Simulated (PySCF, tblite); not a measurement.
# C₄H₆BSe radical: geometry, infrared bands and EPR parameters

Aim: predict the infrared bands and EPR parameters of C₄H₆BSe radical (`B[C@H]1[CH]C=C[Se]1`).

The runs use tblite 0.8.0 and PySCF 2.14.0, with density-fitted response routines of our own; the level of theory stands in each step. All values are computed, except where a source is named. Atoms count from 0, in the outputs and in this text.

## Step 1: Starting geometry

12 atoms, charge 0, multiplicity 2; geometry from: force field or distance geometry start.

Bonds of the start (Å): B0–C1 1.59, C1–C2 1.54, C2–C3 1.48, C3–C4 1.32, C4–Se5 1.92, Se5–C1 1.95, B0–H6 1.18, B0–H7 1.18, C1–H8 1.09, C2–H9 1.11, C3–H10 1.09, C4–H11 1.08.

## Step 2: Geometry optimisation with GFN2-xTB

The job: settings as JSON, then the geometry in Å.

```
{"job": {"kind": "relax", "xc": "GFN2-xTB", "basis": "xTB"}, "charge": 0, "multiplicity": 2}
B     -1.857700    -0.587200    -0.119000
C     -0.685600     0.345200    -0.650700
C      0.041600     1.004400     0.540600
C      1.260200     0.230900     0.856200
C      1.679500    -0.646000    -0.037000
Se     0.603100    -0.751200    -1.618700
H     -2.093300    -0.681500     1.033900
H     -2.525800    -1.174000    -0.887700
H     -1.101100     1.107600    -1.317400
H      0.328100     2.042100     0.271600
H      1.800500     0.378900     1.789300
H      2.551700    -1.269800     0.112900
```

Started as:

```console
OMP_NUM_THREADS=1 python probes_run.py task.json out
```

One launch serves the whole session: the jobs run in the order shown.

The log of the run:

```text
step      E/eV     max force
  0    -432.68790    3.019
  1    -432.93691    1.872
  2    -433.10696    1.193
  3    -433.19481    1.146
  4    -433.27499    0.662
  5    -433.32250    0.661
  6    -433.37455    0.683
  7    -433.41494    0.499
  8    -433.44486    0.608
  9    -433.47971    0.740
 10    -433.53685    0.861
 11    -433.61175    1.069
 12    -433.68133    1.154
 13    -433.78578    0.726
 14    -433.80571    1.511
 15    -433.85575    0.542
 16    -433.87348    0.404
 17    -433.89589    0.375
 18    -433.91115    0.438
 19    -433.94229    0.461
 20    -433.95895    0.377
 21    -433.97025    0.275
 22    -433.97755    0.273
 23    -433.98903    0.339
 24    -434.00204    0.350
 25    -434.01333    0.276
 26    -434.02220    0.273
 27    -434.03117    0.234
 28    -434.03786    0.189
 29    -434.04393    0.208
 30    -434.04969    0.208
 31    -434.05507    0.202
 32    -434.05970    0.204
 33    -434.06343    0.151
 34    -434.06648    0.150
 35    -434.06918    0.147
 36    -434.07165    0.128
 37    -434.07347    0.139
 38    -434.07594    0.135
 39    -434.07860    0.149
 40    -434.08145    0.149
 41    -434.08380    0.120
 42    -434.08541    0.097
 43    -434.08642    0.074
 44    -434.08714    0.080
 45    -434.08768    0.076
 46    -434.08812    0.066
 47    -434.08848    0.065
 48    -434.08875    0.042
 49    -434.08895    0.039
 50    -434.08911    0.035
 51    -434.08928    0.045
 52    -434.08948    0.039
 53    -434.08968    0.044
 54    -434.08987    0.046
 55    -434.09005    0.045
 56    -434.09022    0.048
 57    -434.09036    0.033
 58    -434.09045    0.022
 59    -434.09050    0.017
 60    -434.09054    0.014
 61    -434.09056    0.012
 62    -434.09058    0.007
```

Step by step: (not every step is listed)

```csv
step,energy from step 0 (eV),largest force (eV/Å)
0,0.0000,3.0194
1,-0.2490,1.8719
2,-0.4191,1.1927
3,-0.5069,1.1460
4,-0.5871,0.6615
5,-0.6346,0.6611
6,-0.6866,0.6834
7,-0.7270,0.4986
8,-0.7570,0.6085
12,-0.9934,1.1537
16,-1.1856,0.4041
20,-1.2711,0.3768
24,-1.3141,0.3500
28,-1.3500,0.1895
32,-1.3718,0.2038
36,-1.3837,0.1283
40,-1.3936,0.1490
44,-1.3992,0.0798
48,-1.4008,0.0422
52,-1.4016,0.0395
56,-1.4023,0.0482
57,-1.4025,0.0326
58,-1.4025,0.0225
59,-1.4026,0.0166
60,-1.4026,0.0136
61,-1.4027,0.0122
62,-1.4027,0.0071
```

Distances of close pairs at the start and the end, largest changes first:

```csv
bond,before (Å),after (Å),change (Å)
B0–Se5,2.886,2.154,-0.732
C2–C3,1.477,1.374,-0.103
C1–C2,1.544,1.451,-0.093
C3–C4,1.320,1.382,+0.062
C1–Se5,1.949,1.997,+0.047
C4–Se5,1.916,1.878,-0.039
C2–H9,1.110,1.077,-0.033
C3–H10,1.088,1.079,-0.009
```

The final coordinates are the input of the step that follows.

## Step 3: Infrared spectrum with GFN2-xTB

The job: settings as JSON, then the geometry in Å.

```
{"job": {"kind": "ir", "xc": "GFN2-xTB", "basis": "xTB"}, "charge": 0, "multiplicity": 2}
B     -1.584114    -0.690862    -0.243912
C     -0.686303     0.568890    -0.640749
C      0.204602     1.155679     0.342743
C      1.258015     0.377145     0.758804
C      1.474907    -0.792557     0.054822
Se     0.238144    -1.059949    -1.332365
H     -1.501853    -1.130216     0.839898
H     -2.493885    -0.949128    -0.938527
H     -1.061843     1.232239    -1.416785
H     -0.008533     2.132812     0.741770
H      1.908209     0.665085     1.570303
H      2.253852    -1.509822     0.237972
```

The log of the run:

```text
mode    cm-1     km/mol
  1     185.0      0.97
  2     264.1      5.23
  3     303.3      0.62
  4     352.3      1.91
  5     440.0     12.65
  6     496.6     16.42
  7     575.4     23.08
  8     628.6      7.81
  9     643.9      2.87
 10     687.1     13.21
 11     749.3      2.02
 12     798.8     15.78
 13     828.8     82.56
 14     858.3      5.90
 15     892.6      3.71
 16     937.9     22.38
 17    1042.0      0.97
 18    1063.2      3.33
 19    1103.3      1.16
 20    1161.1     52.62
 21    1189.2     46.30
 22    1230.1     12.66
 23    1375.3     12.71
 24    1431.0      1.14
 25    2599.6    112.95
 26    2638.3    105.69
 27    2973.0     34.86
 28    3085.9     21.74
 29    3110.5     21.25
 30    3118.6     12.00
```

The strongest bands and the atoms that carry them (share of the mass-weighted mode):

```csv
cm⁻¹,km/mol,atoms
575,23.1,H11 79 %
829,82.6,"H6 39 %, H7 29 %, B0 23 %"
938,22.4,"H8 54 %, C1 14 %, B0 11 %, H6 10 %"
1161,52.6,"H7 43 %, H6 38 %, B0 11 %"
1189,46.3,"H8 31 %, C1 20 %, H10 13 %, H9 12 %"
2600,113.0,"H7 61 %, H6 35 %"
2638,105.7,"H6 57 %, H7 31 %, B0 11 %"
2973,34.9,H8 93 %
```

The optimised geometry no longer has the bonds of the starting formula, so what follows describes that rearranged structure.

## Step 4: EPR parameters: B3LYP/def2-TZVP-core+pcH-1

The job, as its differences from that of step 3:

```diff
@@ -1,2 +1,2 @@
-{"job": {"kind": "ir", "xc": "GFN2-xTB", "basis": "xTB"}, "charge": 0, "multiplicity": 2}
+{"job": {"kind": "epr", "basis": "pcH-1"}, "charge": 0, "multiplicity": 2}
 B     -1.584114    -0.690862    -0.243912
```

Level: UKS B3LYP, def2-TZVP-core on Se, pcH-1 on B C H, non-relativistic, mean-field spin-orbit, GIAO.

The log of the run:

```text
UKS, coarse grid
  cycle   1  E = -2582.34764904  |g| = 1.49e+00
  cycle   2  E = -2582.25517076  |g| = 8.27e-01
  cycle   3  E = -2582.28790763  |g| = 5.84e-01
  cycle   4  E = -2582.42682743  |g| = 1.59e-01
  cycle   5  E = -2582.44051864  |g| = 4.69e-02
  cycle   6  E = -2582.44154343  |g| = 1.94e-02
  cycle   7  E = -2582.44178568  |g| = 4.89e-03
  cycle   8  E = -2582.44180559  |g| = 2.31e-03
  cycle   9  E = -2582.44181540  |g| = 9.69e-04
UKS, final grid
  cycle   1  E = -2582.44187267  |g| = 1.19e-03
  cycle   2  E = -2582.44187195  |g| = 1.74e-03
  cycle   3  E = -2582.44187342  |g| = 1.64e-04
  cycle   4  E = -2582.44187343  |g| = 1.14e-04
  cycle   5  E = -2582.44187345  |g| = 5.71e-05
  cycle   6  E = -2582.44187345  |g| = 2.06e-05
E = -2582.44187345 Eh   <S^2> = 0.7711 (exact 0.7500)
g shifts (ppm)      1          2          3
  rmc          -153       -153       -153
  gc             18         17         13
  oz_so       -8796       7324      26262
  total       -8888       7196      26163
hyperfine (MHz)  atom isotope    a_iso     a_fc   dipolar eigenvalues
    0   11B      30.82      30.71     -8.78     -6.57     15.34
    1   13C      -3.78      -4.12     -7.50     -1.51      9.00
    2   13C      45.92      45.94    -43.91    -42.44     86.35
    3   13C     -39.93     -39.94    -24.27     10.18     14.09
    4   13C      62.96      62.03    -46.88    -45.09     91.97
    5  77Se     -26.87     -23.84    -53.15    -30.70     83.85
    6    1H      -8.11      -8.11     -2.31     -1.44      3.75
    7    1H      -9.01      -9.04     -5.03     -0.65      5.68
    8    1H      57.72      57.67     -3.43     -1.89      5.32
    9    1H     -35.68     -35.69    -21.11     -0.64     21.75
   10    1H       9.63       9.61     -4.39     -0.50      4.89
   11    1H     -37.70     -37.91    -22.41     -0.92     23.33
```

Wall time 2.4 min (1 thread of Arm Neoverse V2, shared host); peak memory 1.1 GiB.

Principal g values 1.99343, 2.00952, 2.02848; g(iso) = 2.01048, against 2.00232 for a free electron.

Hyperfine couplings, nucleus by nucleus at this fixed geometry (no averaging over rotations):

```csv
nuclei,isotope,a(iso) (MHz),"a(iso) (G, at g = 2.0023)",largest dipolar term (MHz)
C4,13C,63.0,22.5,92.0
H8,1H,57.7,20.6,5.3
C2,13C,45.9,16.4,86.3
C3,13C,-39.9,-14.2,-24.3
H11,1H,-37.7,-13.5,23.3
H9,1H,-35.7,-12.7,21.8
B0,11B,30.8,11.0,15.3
Se5,77Se,-26.9,-9.6,83.9
H10,1H,9.6,3.4,4.9
H7,1H,-9.0,-3.2,5.7
H6,1H,-8.1,-2.9,3.8
C1,13C,-3.8,-1.3,9.0
```

Mulliken spin populations:

```csv
atom,value (e)
B0,0.13
C1,-0.05
C2,0.55
C3,-0.22
C4,0.57
Se5,0.05
H6,-0.01
H7,-0.01
H8,0.02
H9,-0.02
H10,0.01
H11,-0.03
```

The fields below are evaluated on a grid from the run's orbitals.

ELF in a plane through or near 5 of the atoms.

Ten even steps from '0' (0.00) to '9' (1.00):
```
0000000000000000000000000000
0000000000000000000000000000
0000000000000000000000000000
0000000000000000000000000000
0000003898300135530000000000
0000027999721257741000000000
0000027999865567852147750000
0000002788357657753599994000
0000000036555324524899997000
0000001247873015643799996000
0000158872366356796468872000
0000178986695494586211210000
0000035632554275443100000000
0000000000389851111000000000
0000000000699970000000000000
0000000000699980000000000000
0000000000167720000000000000
0000000000000000000000000000
0000000000000000000000000000
0000000000000000000000000000
```
The map spans 10.7 Å across and 9.6 Å up, centred on the molecule. Atoms in the plane (x, y in Å): C2 (-0.4, -1.1), C3 (-1.5, -0.3), H7 (2.7, 0.6), H9 (-0.5, -2.2), H11 (-2.0, 1.8).

log10 of the density (e/Å³) in the same plane.

Ten even steps from '0' (-4.0) to '9' (0.9):
```
0000000000000001110000000000
0000000000000001100000000000
0000000011111122211000000000
0000011233222333332210000000
0000123455444455443322110000
0000134566655566554433221000
0000235688777677765555432100
0000234678887777776666543210
0001234578887777777787653210
0001245678887667777777653210
0001355788988778887665543110
0001355778888888876654432100
0001244566789987765543211000
0000133445678876654432100000
0000012234578765433321000000
0000000123566654322100000000
0000000012344432210000000000
0000000001122221000000000000
0000000000000000000000000000
0000000000000000000000000000
```
The map spans 10.7 Å across and 9.6 Å up, centred on the molecule. Atoms in the plane (x, y in Å): C2 (-0.4, -1.1), C3 (-1.5, -0.3), H7 (2.7, 0.6), H9 (-0.5, -2.2), H11 (-2.0, 1.8).

On the surface of density 0.002 e/bohr³ the electrostatic potential runs from -0.78 to 1.15 V.

The spin density lies nearest to C2, C4 about 30 % each; C3 8 % (beta excess); B0 8 %; Se5 7 %.

## Step 5: What came out

```
                                                                  quantity                  value
                                 strongest single infrared mode (GFN2-xTB)  2600 cm⁻¹, 113 km/mol
                                              zero-point energy (GFN2-xTB)          52.6 kcal/mol
                                                            g(iso) (B3LYP)                2.01048
                                                                      ⟨S²⟩     0.771 (exact 0.75)
                                                            largest a(iso)    13C on C4, 63.0 MHz
potential on the surface of density 0.002 e/bohr³, 1st and 99th percentile     -0.78 V and 1.15 V
```

What this shows: Over 62 steps the energy fell by 1.403 eV; of the close pairs, B0–Se5 changed most, 2.886 to 2.154 Å. The frame itself reshapes: B0···Se5 goes from 2.89 to 2.15 Å. All 30 modes are real, so the xTB geometry is a minimum. The strongest single mode, at 2600 cm⁻¹, moves mainly H7 and H6. Unscaled tight-binding wavenumbers are off by several per cent, some by more. Its intensities can rank the bands wrongly. The structure rearranged or came apart on optimisation; the results belong to the end geometry, not to the formula as drawn. The largest spin populations lie on C4 (0.57 e), C2 (0.55 e). The isotropic g lies 8.2 ppt above the free-electron value. The hyperfine terms hold no scalar relativity, which the heavier nuclei need. The conformer search found further structures of the same energy, which may be mirror or relabelled copies of this one.
